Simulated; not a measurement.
# GePb3O4: the cost of one run

Computed with an electronic-structure code (DFT PBE, scalar-relativistic, plane waves, PAW, unless a step's input says otherwise).

1 further run of the same task is left out (set aside as unsound or not needed).

## 1. The starting structure

It takes space group P4/mmm (No. 123, tetragonal). The conventional cell has a = 4.564 Å, b = 4.564 Å, c = 12.917 Å, α = 90.00°, β = 90.00°, γ = 90.00°. Ge (site symmetry 4/mmm) is surrounded by 6 Te at 3.07 to 3.23 Å. Te (site symmetry 4mm) has 1 Ge at 3.07 Å and 5 Pb at 3.23 to 3.39 Å as nearest neighbours. Te (site symmetry 4/mmm) is surrounded by 2 Pb at 3.19 Å and 4 Ge at 3.23 Å. Around Te (site symmetry 4/mmm) lie 6 Pb at 3.23 to 3.27 Å. Pb (site symmetry 4mm) is surrounded by 6 Te at 3.19 to 3.27 Å. Pb (site symmetry 4/mmm) is surrounded by 6 Te at 3.23 to 3.39 Å.

Structure file:

```
CELL_PARAMETERS angstrom
4.56376 0.00000 0.00000
0.00000 4.56376 0.00000
0.00000 0.00000 12.91662
ATOMIC_POSITIONS crystal
Ge 0.00000 0.00000 0.00000
Te 0.00000 0.00000 0.23734
Te 0.50000 0.50000 0.00000
Te 0.00000 0.00000 0.76266
Te 0.50000 0.50000 0.50000
Pb 0.50000 0.50000 0.75305
Pb 0.00000 0.00000 0.50000
Pb 0.50000 0.50000 0.24695
```

The structure comes from the Materials Project (structure only).

## 2. Substitution of an element, cell strained: Te → O, first probe

Against the listed cell: O takes all sites of Te, and lengths are scaled by 0.844 as a first guess of the size; strain xx, yy, zz, yz, xz, xy = +3.9, +3.9, +2.4, +0.0, +0.0, +0.0 %; atoms moved by 0.10 Å root mean square, at most 0.20 Å.

The input, input.yaml:

```yaml
crystal:
  lattice:
    - [4.0020333412, 0.0, 0.0]
    - [0.0, 4.0020333412, 0.0]
    - [0.0, 0.0, 11.1631971794]
  atoms:
    - { symbol: Ge, position: [0.0, 0.0, 0.0] }
    - { symbol: O, position: [0.0, 0.0, 0.2395344778] }
    - { symbol: O, position: [0.5, 0.5, 0.0] }
    - { symbol: O, position: [0.0, 0.0, 0.7604655222] }
    - { symbol: O, position: [0.5, 0.5, 0.5] }
    - { symbol: Pb, position: [0.5, 0.5, 0.7377183742] }
    - { symbol: Pb, position: [0.0, 0.0, 0.5] }
    - { symbol: Pb, position: [0.5, 0.5, 0.2622816258] }
basis:
  ecutwfc: 420
kpoints:
  mp_grid: { grid: [4, 4, 2] }
hamiltonian:
  xc: pbe
scf:
  occupations: { method: gaussian, width: 0.1 }
output:
  forces: true
  stress: true
  eigenvalues: true
```

Run with:

```
> dft run input.yaml --threads 1 --pin off --max-ram 2560MiB --backend cpu --events-out ev --progress --plain --runs-dir out
```

Q: Estimate wall time and peak memory on 1 thread of AMD EPYC 9R14 (Zen 4), shared host.

About 3.1 s, with a peak of 0.51 GiB.
